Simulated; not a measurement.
# SbSeBr3: from a guess to a relaxed structure

Where does this trial cell of SbSeBr3 go when cell and atoms are let free?

Method: DFT PBE, scalar-relativistic, plane waves, PAW.

2 further runs of the same task are left out: 1 that didn't finish, 1 set aside as unsound or not needed.

### 1 The system as given

It takes space group I-4m2 (No. 119, tetragonal). The conventional cell has a = 6.705 Å, b = 6.705 Å, c = 6.956 Å, α = 90.00°, β = 90.00°, γ = 90.00°. Sb (site symmetry -4m2) is surrounded by 6 Br at 3.39 to 3.48 Å and 4 Se at 3.78 Å. Se (site symmetry -4m2) is surrounded by 2 Br at 2.25 Å. Around Br (site symmetry -4m2) lie 4 Br at 3.39 Å and 2 Sb at 3.48 Å and 4 Se at 3.78 Å. Around Br (site symmetry 2mm) lie 1 Se at 2.25 Å and 1 Br at 2.46 Å.

Coordinates:

```cif
data_structure
_symmetry_space_group_name_H-M 'I-4m2'
_symmetry_Int_Tables_number 119
_cell_length_a 6.7047
_cell_length_b 6.7047
_cell_length_c 6.9560
_cell_angle_alpha 90.000
_cell_angle_beta 90.000
_cell_angle_gamma 90.000
_cell_volume 312.69
loop_
_atom_site_label
_atom_site_type_symbol
_atom_site_symmetry_multiplicity
_atom_site_Wyckoff_symbol
_atom_site_fract_x
_atom_site_fract_y
_atom_site_fract_z
_atom_site_occupancy
Sb1 Sb 2 c 0.00000 0.50000 0.25000 1
Se1 Se 2 a 0.00000 0.00000 0.00000 1
Br1 Br 2 d 0.50000 0.00000 0.25000 1
Br2 Br 4 e 0.00000 0.00000 0.32333 1
```

A structure generator made this guess: random cell by space group and Wyckoff sites (I-4m2, No. 119). The dimensions are guesses.

### 2 Probe: one point on a coarse mesh

input.yaml

```yaml
crystal:
  lattice:
    - [-3.35236177, 3.35236177, 3.47798516]
    - [3.35236177, -3.35236177, 3.47798516]
    - [3.35236177, 3.35236177, -3.47798516]
  atoms:
    - { symbol: Sb, position: [0.75, 0.25, 0.5] }
    - { symbol: Se, position: [0.0, 0.0, 0.0] }
    - { symbol: Br, position: [0.25, 0.75, 0.5] }
    - { symbol: Br, position: [0.32332918, 0.32332918, 0.0] }
    - { symbol: Br, position: [0.67667082, 0.67667082, 0.0] }
basis:
  ecutwfc: 420
kpoints:
  mp_grid: { grid: [4, 4, 4] }
hamiltonian:
  xc: pbe
scf:
  occupations: { method: gaussian, width: 0.1 }
  lower_state_search: "off"
output:
  forces: true
  stress: true
  eigenvalues: true
```

Started as:

```bash
dft run input.yaml --threads 1 --pin off --max-ram 2560MiB --backend cpu --events-out ev --progress --plain --runs-dir out
```

Output, cut to the lines that bear on the results:

```text
[...]
SCF converged after 8 iterations
Free energy (F): -20299.498143 eV
[...]
E sigma→0 (E₀):  -20299.489203 eV
Entropy (-TS):   -0.017880 eV (-3.576 meV/atom)
Fermi energy:    4.713780 eV
[...]
--- Forces (eV/Å), atoms counted from 1 ---
  atom   1  Sb     0.00000000     0.00000000     0.00000000
  atom   2  Se    -0.00000000     0.00000000    -0.00000000
  atom   3  Br     0.00000000     0.00000000     0.00000000
  atom   4  Br    -0.00000000     0.00000000     2.06490883
  atom   5  Br    -0.00000000     0.00000000    -2.06490883
[...]
--- Stress (GPa, compression-positive) ---
       -0.935702       0.000000      -0.000000
        0.000000      -0.935702       0.000000
        0.000000       0.000000      18.595893
  P = ⅓ Tr σ = 5.5748 GPa (55.748 kbar)
--- Band table (eV; the first three rows and the last of 13) ---
[...]
```

Wall time 5.3 s (1 thread of Arm Neoverse V2, shared host); peak memory 0.37 GiB.

The probe gives pressure 5.6 GPa, largest force 2.06 eV/Å, gap on this mesh none (metal). A guess like this is first relaxed loosely on the coarse mesh.

### 3 Coarse relaxation

input.yaml: that of step 2 with these lines changed.

```diff
@@ -24 +24,6 @@
   eigenvalues: true
+relax:
+  adjacent_minimum: "off"
+  f_tol: 0.04
+  max_steps: 70
+  cell: { stress_tol: 0.4 }
```

Started as:

```bash
dft run input.yaml --threads 1 --pin off --max-ram 2560MiB --backend cpu --events-out ev --progress --plain --runs-dir out
```

Output:

```text
Warning: RAYON_NUM_THREADS=1 ignored (pool sized by the plan → 1); use --threads N
Engine: dft, aarch64-unknown-linux-gnu
Pseudopotentials: kind: paw
Pseudopotential: Sb, paw, valence charge 15, recommended cutoff 420 eV (normal), Sb.paw
Pseudopotential: Se, paw, valence charge 16, recommended cutoff 420 eV (normal), Se.paw
Pseudopotential: Br, paw, valence charge 7, recommended cutoff 420 eV (normal), Br.paw
Functional definition: PBE
  parameter kappa = 0.804
  parameter beta = 0.06672455060314922
  exchange = pbe_x(kappa = kappa, mu = beta*pi^2/3)
  correlation = pbe_c(beta = beta)
Crystal: 5 atoms, lattice volume = 156.347 Å³
Basis set: ecut = 420 eV, 3043 PW (Γ), exchange–correlation on 80×80×80 points (8 copies of the dense FFT grid, shifted against one another)
Bands: 32, of which v1, the nominal top of the filled ones, is band 26 counted from 1 (25 counted from 0)
Symmetry: 8 space group operations
Space group: I-4m2 (ITA 119), of the structure as read, at distance tolerance 5.4e-5 Å
k-points: 13 of 64 (time reversal used)
Non-local potential: Sb, projectors of the file, l = 0: 2, l = 1: 2, l = 2: 2, l = 3: 2
Non-local potential: Se, projectors of the file, l = 0: 2, l = 1: 2, l = 2: 3, l = 3: 1
Non-local potential: Br, projectors of the file, l = 0: 2, l = 1: 2, l = 2: 2
PAW form: soft (Blöchl's): semilocal exchange-correlation on the pseudo side does not see the compensation charge
PAW one-centre angular grid: Sb, 590 points (default); XC on 64 Gauss nodes
PAW one-centre angular grid: Se, 590 points (default); XC on 64 Gauss nodes
PAW one-centre angular grid: Br, 110 points (default); XC on 64 Gauss nodes
Initial density: superposition of atomic densities (neutral atoms: chi_scale 0, normalization atom), corrected by the library's trained network
Initial wavefunctions: pseudopotential atomic-orbital guess
Functional: x = pbe(κ = 0.804, μ = 0.2195149727645171), c = pbe(β = 0.06672455060314922)
SCF iter   1: F=—  HF=-20299.524212 eV  |F-HF|=—  |Δ(HF+E_count)|=         —  Δρ=5.35e-3  dr2=1.44e-1  ethr=1.77e-3  ⟨swp⟩=8.7  Hψ=2106  notcnv=0
preconditioner: auto → LDOS  [metal: Δε(μ)=0.095 eV  Ē_g=9.452 eV  σ=0.100 eV  W_gap=0.47  n_scr=26 (ndim 8)  ℏωp=16.8 eV  f_vac=0.036  D(μ)=3.67/eV (n_scr^D=18)  β→1.0]
SCF iter   2: F=—  HF=-20299.501388 eV  |F-HF|=—  |Δ(HF+E_count)|=   2.28e-2  Δρ=2.23e-3  dr2=1.49e-2  ethr=2.78e-4  ⟨swp⟩=2.0  Hψ=625  notcnv=0  defer=18
SCF iter   3: F=—  HF=-20299.498393 eV  |F-HF|=—  |Δ(HF+E_count)|=   3.00e-3  Δρ=5.49e-4  dr2=9.73e-4  ethr=2.87e-5  ⟨swp⟩=2.0  Hψ=580  notcnv=0  defer=18
SCF iter   4: F=—  HF=-20299.498209 eV  |F-HF|=—  |Δ(HF+E_count)|=   1.83e-4  Δρ=2.46e-4  dr2=2.77e-4  ethr=1.87e-6  ⟨swp⟩=2.0  Hψ=577  notcnv=0  defer=18
SCF iter   5: F=—  HF=-20299.498168 eV  |F-HF|=—  |Δ(HF+E_count)|=   4.12e-5  Δρ=1.24e-4  dr2=5.11e-5  ethr=5.34e-7  ⟨swp⟩=2.0  Hψ=562  notcnv=0  defer=18
SCF iter   6: F=—  HF=-20299.498145 eV  |F-HF|=—  |Δ(HF+E_count)|=   2.28e-5  Δρ=5.35e-5  dr2=1.36e-5  ethr=9.83e-8  ⟨swp⟩=2.0  Hψ=507  notcnv=0  defer=18
SCF iter   7: F=—  HF=-20299.498143 eV  |F-HF|=—  |Δ(HF+E_count)|=   2.36e-6  Δρ=1.49e-5  dr2=5.52e-7  ethr=2.62e-8  ⟨swp⟩=2.0  Hψ=503  notcnv=0  defer=18
SCF iter   8: F=-20299.498143 eV  HF=-20299.498143 eV  |F-HF|=2.47e-8  |Δ(HF+E_count)|=   1.09e-7  Δρ=3.99e-6  dr2=4.72e-8  ethr=1.92e-10  ⟨swp⟩=12.1  Hψ=2176  notcnv=0
SCF 1 converged in 8 iterations: F = -20299.498143 eV  dr2 = 4.72e-8
relax step   1: F+E_penalty+E_count = -20299.49814259 eV  Δ(F+E_penalty+E_count) = +0.000e0 eV  max|allowed force component| = 2.065e0 eV/Å  Δτ_max = 0.0000 Å  P = +5.575 GPa  Ω = 156.347 Å³  (8 SCF iters, dr2 threshold 1.00e-7 eV, accepted)
Crystal: 5 atoms, lattice volume = 161.771 Å³
Basis set: ecut = 420 eV, 3133 PW (Γ), exchange–correlation on 80×80×80 points (8 copies of the dense FFT grid, shifted against one another)
Initial density: handed on by an earlier stage of this run
Initial wavefunctions: those handed on with the density
iter 1 solved again at ethr=7.83e-5 eV; its pass at ethr=3.10e-3 eV (dr2=4.07e-2 eV) is discarded
SCF iter   1: F=—  HF=-20300.200735 eV  |F-HF|=—  |Δ(HF+E_count)|=         —  Δρ=4.54e-3  dr2=4.16e-2  ethr=7.83e-5  ⟨swp⟩=1.9  Hψ=2910  notcnv=0
preconditioner: auto → LDOS  [metal: Δε(μ)=0.039 eV  Ē_g=9.016 eV  σ=0.100 eV  W_gap=0.22  n_scr=26 (ndim 8)  ℏωp=16.5 eV  f_vac=0.028  D(μ)=6.74/eV (n_scr^D=54)  β→1.0]
SCF iter   2: F=—  HF=-20300.192741 eV  |F-HF|=—  |Δ(HF+E_count)|=   7.99e-3  Δρ=1.84e-3  dr2=1.48e-2  ethr=7.83e-5  ⟨swp⟩=2.8  Hψ=833  notcnv=0
SCF iter   3: F=—  HF=-20300.190976 eV  |F-HF|=—  |Δ(HF+E_count)|=   1.76e-3  Δρ=9.86e-4  dr2=4.47e-3  ethr=2.85e-5  ⟨swp⟩=2.5  Hψ=648  notcnv=0
SCF iter   4: F=—  HF=-20300.190566 eV  |F-HF|=—  |Δ(HF+E_count)|=   4.09e-4  Δρ=7.06e-4  dr2=1.88e-3  ethr=8.61e-6  ⟨swp⟩=2.0  Hψ=719  notcnv=0
SCF iter   5: F=—  HF=-20300.190143 eV  |F-HF|=—  |Δ(HF+E_count)|=   4.24e-4  Δρ=2.07e-4  dr2=1.95e-4  ethr=3.62e-6  ⟨swp⟩=2.2  Hψ=604  notcnv=0
SCF iter   6: F=—  HF=-20300.190115 eV  |F-HF|=—  |Δ(HF+E_count)|=   2.72e-5  Δρ=6.53e-5  dr2=1.31e-5  ethr=3.76e-7  ⟨swp⟩=2.4  Hψ=671  notcnv=0
SCF iter   7: F=—  HF=-20300.190114 eV  |F-HF|=—  |Δ(HF+E_count)|=   1.33e-6  Δρ=1.82e-5  dr2=1.05e-6  ethr=2.51e-8  ⟨swp⟩=2.0  Hψ=741  notcnv=0
SCF iter   8: F=-20300.190114 eV  HF=-20300.190114 eV  |F-HF|=5.37e-8  |Δ(HF+E_count)|=   8.62e-8  Δρ=5.98e-6  dr2=1.05e-7  ethr=9.62e-10  ⟨swp⟩=8.1  Hψ=2032  notcnv=0
SCF 2 converged in 8 iterations: F = -20300.190114 eV  dr2 = 1.05e-7
relax step   2: F+E_penalty+E_count = -20300.19011419 eV  Δ(F+E_penalty+E_count) = -6.920e-1 eV  max|allowed force component| = 4.381e-1 eV/Å  Δτ_max = 0.0363 Å  P = +1.250 GPa  Ω = 161.771 Å³  energy of the carried Pulay correction = -4.953e-4 eV  (8 SCF iters, dr2 threshold 5.00e-7 eV, accepted)
Crystal: 5 atoms, lattice volume = 158.088 Å³
Basis set: ecut = 420 eV, 3085 PW (Γ), exchange–correlation on 80×80×80 points (8 copies of the dense FFT grid, shifted against one another)
iter 1 solved again at ethr=6.12e-4 eV; its pass at ethr=3.10e-3 eV (dr2=3.18e-1 eV) is discarded
SCF iter   1: F=—  HF=-20300.539490 eV  |F-HF|=—  |Δ(HF+E_count)|=         —  Δρ=1.00e-2  dr2=3.16e-1  ethr=6.12e-4  ⟨swp⟩=1.2  Hψ=2556  notcnv=0
preconditioner: auto → LDOS  [metal: Δε(μ)=0.013 eV  Ē_g=8.834 eV  σ=0.100 eV  W_gap=0.08  n_scr=26 (ndim 8)  ℏωp=16.7 eV  f_vac=0.016  D(μ)=6.99/eV (n_scr^D=62)  β→1.0]
SCF iter   2: F=—  HF=-20300.520002 eV  |F-HF|=—  |Δ(HF+E_count)|=   1.95e-2  Δρ=5.10e-3  dr2=1.28e-1  ethr=6.08e-4  ⟨swp⟩=2.0  Hψ=445  notcnv=0
SCF iter   3: F=—  HF=-20300.507943 eV  |F-HF|=—  |Δ(HF+E_count)|=   1.21e-2  Δρ=2.94e-3  dr2=4.05e-2  ethr=2.47e-4  ⟨swp⟩=1.1  Hψ=475  notcnv=0
SCF iter   4: F=—  HF=-20300.505748 eV  |F-HF|=—  |Δ(HF+E_count)|=   2.19e-3  Δρ=2.17e-3  dr2=1.60e-2  ethr=7.79e-5  ⟨swp⟩=2.0  Hψ=502  notcnv=0
SCF iter   5: F=—  HF=-20300.503675 eV  |F-HF|=—  |Δ(HF+E_count)|=   2.07e-3  Δρ=7.11e-4  dr2=2.08e-3  ethr=3.09e-5  ⟨swp⟩=1.8  Hψ=487  notcnv=0
SCF iter   6: F=—  HF=-20300.503470 eV  |F-HF|=—  |Δ(HF+E_count)|=   2.04e-4  Δρ=2.99e-4  dr2=4.15e-4  ethr=4.01e-6  ⟨swp⟩=1.7  Hψ=451  notcnv=0
SCF iter   7: F=—  HF=-20300.503433 eV  |F-HF|=—  |Δ(HF+E_count)|=   3.71e-5  Δρ=1.22e-4  dr2=7.11e-5  ethr=7.99e-7  ⟨swp⟩=2.2  Hψ=667  notcnv=0
SCF iter   8: F=—  HF=-20300.503418 eV  |F-HF|=—  |Δ(HF+E_count)|=   1.54e-5  Δρ=4.22e-5  dr2=9.20e-6  ethr=1.37e-7  ⟨swp⟩=2.0  Hψ=479  notcnv=0
SCF iter   9: F=—  HF=-20300.503416 eV  |F-HF|=—  |Δ(HF+E_count)|=   1.80e-6  Δρ=1.14e-5  dr2=5.46e-7  ethr=1.77e-8  ⟨swp⟩=2.5  Hψ=640  notcnv=0
SCF iter  10: F=-20300.503416 eV  HF=-20300.503416 eV  |F-HF|=2.04e-10  |Δ(HF+E_count)|=   8.17e-8  Δρ=2.67e-6  dr2=9.28e-9  ethr=9.62e-10  ⟨swp⟩=9.2  Hψ=1930  notcnv=0
SCF 3 converged in 10 iterations: F = -20300.503416 eV  dr2 = 9.28e-9
relax step   3: F+E_penalty+E_count = -20300.50341585 eV  Δ(F+E_penalty+E_count) = -3.133e-1 eV  max|allowed force component| = 9.540e-2 eV/Å  Δτ_max = 0.0046 Å  P = +0.138 GPa  Ω = 158.088 Å³  energy of the carried Pulay correction = -1.608e-4 eV  (10 SCF iters, dr2 threshold 5.00e-7 eV, accepted)
[... from here on, the SCF cycles and remarks between the steps are left out ...]
relax step   4: F+E_penalty+E_count = -20301.00457071 eV  Δ(F+E_penalty+E_count) = -5.012e-1 eV  max|allowed force component| = 3.872e-1 eV/Å  Δτ_max = 0.0595 Å  P = +0.090 GPa  Ω = 153.479 Å³  energy of the carried Pulay correction = +2.689e-4 eV  (9 SCF iters, dr2 threshold 5.00e-7 eV, accepted)
relax step   5: F+E_penalty+E_count = -20301.24060551 eV  Δ(F+E_penalty+E_count) = -2.360e-1 eV  max|allowed force component| = 8.347e-2 eV/Å  Δτ_max = 0.0854 Å  P = +0.821 GPa  Ω = 149.512 Å³  energy of the carried Pulay correction = +6.491e-4 eV  (7 SCF iters, dr2 threshold 5.00e-7 eV, accepted)
relax step   6: F+E_penalty+E_count = -20301.25295846 eV  Δ(F+E_penalty+E_count) = -1.235e-2 eV  max|allowed force component| = 3.909e-2 eV/Å  Δτ_max = 0.0114 Å  P = +0.546 GPa  Ω = 150.746 Å³  energy of the carried Pulay correction = +5.298e-4 eV  (5 SCF iters, dr2 threshold 5.00e-7 eV, accepted)
relax step   7: F+E_penalty+E_count = -20301.25772597 eV  Δ(F+E_penalty+E_count) = -4.768e-3 eV  max|allowed force component| = 6.885e-2 eV/Å  Δτ_max = 0.0220 Å  P = -0.022 GPa  Ω = 153.985 Å³  energy of the carried Pulay correction = +2.211e-4 eV  (6 SCF iters, dr2 threshold 5.00e-7 eV, accepted)
relax step   8: F+E_penalty+E_count = -20301.25829195 eV  Δ(F+E_penalty+E_count) = -5.660e-4 eV  max|allowed force component| = 4.313e-2 eV/Å  Δτ_max = 0.0082 Å  P = -0.036 GPa  Ω = 153.396 Å³  energy of the carried Pulay correction = +2.767e-4 eV  (5 SCF iters, dr2 threshold 2.96e-7 eV, accepted)
relax step   9: F+E_penalty+E_count = -20301.25863817 eV  Δ(F+E_penalty+E_count) = -3.462e-4 eV  max|allowed force component| = 5.320e-4 eV/Å  Δτ_max = 0.0019 Å  P = -0.001 GPa  Ω = 153.446 Å³  energy of the carried Pulay correction = +2.720e-4 eV  (5 SCF iters, dr2 threshold 1.16e-7 eV, accepted)
relax step  10: F+E_penalty+E_count = -20301.28145380 eV  Δ(F+E_penalty+E_count) = -2.282e-2 eV  max|allowed force component| = 1.822e-3 eV/Å  Δτ_max = 0.0000 Å  P = +0.258 GPa  Ω = 153.446 Å³  stress off target by 7.27e-1 GPa  SCF on the basis re-selected at this cell (its energy is not comparable with the rows above)  (6 SCF iters)
relax step  11: F+E_penalty+E_count = -20301.28627588 eV  Δ(F+E_penalty+E_count) = -4.822e-3 eV  max|allowed force component| = 4.327e-3 eV/Å  Δτ_max = 0.0174 Å  P = +0.099 GPa  Ω = 155.076 Å³  energy of the carried Pulay correction = -1.470e-4 eV  (5 SCF iters, dr2 threshold 5.00e-7 eV, accepted)
iter 1 solved again at ethr=1.83e-7 eV; its pass at ethr=3.10e-3 eV (dr2=9.54e-5 eV) is discarded
SCF iter   1: F=—  HF=-20301.284623 eV  |F-HF|=—  |Δ(HF+E_count)|=         —  Δρ=2.03e-4  dr2=1.42e-6  ethr=1.83e-7  ⟨swp⟩=4.1  Hψ=3420  notcnv=0
preconditioner: auto → LDOS  [metal: Δε(μ)=0.092 eV  Ē_g=8.963 eV  σ=0.100 eV  W_gap=0.48  n_scr=26 (ndim 8)  ℏωp=16.9 eV  f_vac=0.034  D(μ)=1.60/eV (n_scr^D=8)  β→1.0]
SCF iter   2: F=—  HF=-20301.286409 eV  |F-HF|=—  |Δ(HF+E_count)|=   1.79e-3  Δρ=5.46e-6  dr2=9.19e-8  ethr=2.73e-9  ⟨swp⟩=2.0  Hψ=757  notcnv=0
SCF iter   3: F=—  HF=-20301.286409 eV  |F-HF|=—  |Δ(HF+E_count)|=   9.70e-9  Δρ=4.70e-6  dr2=9.47e-8  ethr=1.77e-10  ⟨swp⟩=2.0  Hψ=753  notcnv=0
SCF iter   4: F=—  HF=-20301.286409 eV  |F-HF|=—  |Δ(HF+E_count)|=   5.42e-9  Δρ=2.26e-6  dr2=1.91e-8  ethr=1.77e-10  ⟨swp⟩=2.0  Hψ=488  notcnv=0
SCF iter   5: F=-20301.286409 eV  HF=-20301.286409 eV  |F-HF|=6.66e-10  |Δ(HF+E_count)|=   4.20e-9  Δρ=6.67e-7  dr2=1.17e-9  ethr=6.15e-12  ⟨swp⟩=4.8  Hψ=1886  notcnv=0
SCF 12 converged in 5 iterations: F = -20301.286409 eV  dr2 = 1.17e-9
relax step  12: F+E_penalty+E_count = -20301.28640910 eV  Δ(F+E_penalty+E_count) = -1.332e-4 eV  max|allowed force component| = 4.374e-3 eV/Å  Δτ_max = 0.0000 Å  P = +0.098 GPa  Ω = 155.076 Å³  stress off target by 2.46e-1 GPa  SCF on the basis re-selected at this cell (its energy is not comparable with the rows above)  (5 SCF iters)
basis re-selected at this cell: Δ(F+E_penalty+E_count) = -1.332e-4 eV, ΔP = -0.001 GPa vs the last step (what re-selecting the basis moved, of the pressure what is left beyond the Pulay correction that the steps carried, after the strain that the cell walked since its last selection, with what the two solves' SCF thresholds leave and, on support functions, any second-order correction that the steps lacked; it is no measure of the basis error at this ecutwfc). This SCF's stress stands 2.46e-1 GPa from its target on what of the cell is left free (relax.cell.stress_tol is 4.00e-1 GPa) and its largest allowed force component is 4.37e-3 eV/Å (relax.f_tol is 4.00e-2 eV/Å): within both
SCF converged after 5 iterations
Free energy (F): -20301.286409 eV
Harris-Foulkes:  -20301.286409 eV  (|F-HF|=6.66e-10)
Internal energy: -20301.278421 eV  (E = F + TS)
E sigma→0 (E₀):  -20301.282415 eV
Entropy (-TS):   -0.007988 eV (-1.598 meV/atom)
Fermi energy:    5.054424 eV
--- Per-component energies (eV) ---
  E_band       = -706.904893
  E_kinetic    = 715.986650
  E_local      = -5445.418178  (includes V_loc(G=0)·N_el)
  E_nonlocal   = -22.635711
  E_hartree    = 2425.264943
  E_xc         = -1029.094335
  E_vxc        = -496.036325  (∫ρ·V_xc dr)
  E_paw        = -13226.292156  (= ΣΔE_a)
  E_vpaw       = -309.331776  (= ΣTr[D̂ρ^β])
  E_aug_tail   = -0.000582  (compensation charges beyond the density's cutoff)
  E_ewald      = -3719.089053
  E_smearing   = -0.007988  (= −TS)
  E_closure    = -0.000000  (closes the sum)
  Σ components = -20301.286409   (vs F -20301.286409, Δ=0.00e0)
--- Forces (eV/Å), atoms counted from 1 ---
  atom   1  Sb     0.00000000     0.00000000    -0.00000000
  atom   2  Se     0.00000000     0.00000000     0.00000000
  atom   3  Br    -0.00000000    -0.00000000     0.00000000
  atom   4  Br    -0.00000000     0.00000000    -0.00437427
  atom   5  Br    -0.00000000     0.00000000     0.00437427
  max |Σ_I F_I| component: 9.94e-17 eV/Å
--- Stress (GPa, compression-positive) ---
        0.023770      -0.000000       0.000000
       -0.000000       0.023770      -0.000000
        0.000000      -0.000000       0.246064
  P = ⅓ Tr σ = 0.0979 GPa (0.979 kbar)
--- Band table (eV; the first three rows and the last of 13) ---
  k-point 0: bands = ["-42.9656", "-42.8633", "-42.8633", "-42.5562", "-42.5554", "-24.6324", "-24.6115", "-24.6115", "-24.5597", "-24.5596", "-11.2187", "-10.4446", "-8.7103", "-7.0121", "-3.4699", "-0.1447", "-0.1447", "-0.1113", "0.6909", "0.6909", "1.5081", "3.0991", "3.6189", "3.6189", "5.2175", "5.2663", "5.2663", "7.6047", "7.7269", "7.7269", "9.3236", "10.7985"]
  k-point 1: bands = ["-42.9656", "-42.8633", "-42.8633", "-42.5562", "-42.5554", "-24.6323", "-24.6115", "-24.6114", "-24.5597", "-24.5594", "-11.0854", "-10.4984", "-8.8665", "-7.0359", "-3.9985", "-0.0813", "0.6045", "0.7897", "1.0391", "1.1950", "1.5730", "2.3712", "3.9128", "4.0650", "4.2357", "4.4687", "5.4801", "6.3564", "6.4543", "7.5640", "10.5597", "10.8933"]
  k-point 2: bands = ["-42.9656", "-42.8633", "-42.8633", "-42.5562", "-42.5554", "-24.6323", "-24.6115", "-24.6114", "-24.5597", "-24.5592", "-10.9299", "-10.5507", "-9.0420", "-7.0590", "-4.4122", "0.0508", "1.3489", "1.5114", "1.7283", "1.9112", "2.1371", "2.7002", "2.9461", "3.0218", "4.2344", "4.2651", "4.7208", "4.7563", "6.0597", "7.5228", "11.1109", "11.3100"]
  k-point 12: bands = ["-42.9656", "-42.8633", "-42.8633", "-42.5562", "-42.5554", "-24.6324", "-24.6114", "-24.6114", "-24.5597", "-24.5596", "-10.8545", "-10.8149", "-8.6940", "-7.1342", "-3.4864", "-0.5787", "-0.5787", "0.2263", "1.0301", "1.0301", "1.4109", "3.2482", "4.1781", "4.1781", "5.1020", "5.2748", "5.2748", "7.4574", "7.7698", "7.7698", "10.2692", "11.6206"]
--- Relaxed structure (10 steps of the walk, 10 accepted, 2 SCFs on fresh bases) ---
  F+E_penalty+E_count = -20301.28640910 eV   max|allowed force component| = 4.374e-3 eV/Å   (the final SCF, on the basis selected at the relaxed cell)
  cell:  # Å, volume = 155.0763 Å³
    - [-3.0155742631411138, 3.0155742631411138, 4.263294395256811]
    - [3.0155742631411138, -3.0155742631411138, 4.263294395256811]
    - [3.0155742631411138, 3.0155742631411138, -4.263294395256811]
  atoms:
    - { symbol: Sb, position: [0.75, 0.25000000000000006, 0.5] }
    - { symbol: Se, position: [1.6210107397136325e-19, 1.6210107397136291e-19, -3.4252284702030734e-34] }
    - { symbol: Br, position: [0.25000000000000006, 0.75, 0.5] }
    - { symbol: Br, position: [0.30199305101297896, 0.30199305101297896, -1.9092309454799488e-33] }
    - { symbol: Br, position: [0.6980069489870213, 0.6980069489870213, 2.0291406927107882e-33] }
```

It took 73 s on 1 thread of Arm Neoverse V2, shared host; peak memory 0.41 GiB.

The steps of the relaxation:

| step | energy from step 1 (eV/cell) | largest force component (eV/Å) | pressure (GPa) | volume (Å³) |
| --- | --- | --- | --- | --- |
| 1 | 0.0000 | 2.0649 | 5.57 | 156.35 |
| 2 | -0.6920 | 0.4381 | 1.25 | 161.77 |
| 3 | -1.0053 | 0.0954 | 0.14 | 158.09 |
| 4 | -1.5064 | 0.3872 | 0.09 | 153.48 |
| 5 | -1.7425 | 0.0835 | 0.82 | 149.51 |
| 6 | -1.7548 | 0.0391 | 0.55 | 150.75 |
| 7 | -1.7596 | 0.0688 | -0.02 | 153.98 |
| 8 | -1.7601 | 0.0431 | -0.04 | 153.40 |
| 9 | -1.7605 | 0.0005 | 0.00 | 153.45 |
| 10 | -1.7833 | 0.0018 | 0.26 | 153.45 |
| 11 | -1.7881 | 0.0043 | 0.10 | 155.08 |
| 12 | -1.7883 | 0.0044 | 0.10 | 155.08 |

Step 1 is the start. Steps 10, 12 each repeat the geometry before them on a plane-wave basis chosen anew, so the energy can jump there without any move.

Lengths and angles in the start's conventional setting:

|  | before | after | change |
| --- | --- | --- | --- |
| a (Å) | 6.705 | 6.031 | -10.0 % |
| b (Å) | 6.705 | 6.031 | -10.0 % |
| c (Å) | 6.956 | 8.527 | +22.6 % |
| volume (Å³/atom) | 31.27 | 31.02 | -0.8 % |
| shortest distance (Å) | 2.249 | 2.575 | +14.5 % |
| space group (0.01 Å) | I-4m2 | I-4m2 | same |

Forces and stress were held to the start's 8 operations: a distortion of lower symmetry was not tested.

[end of part 1 of 3]
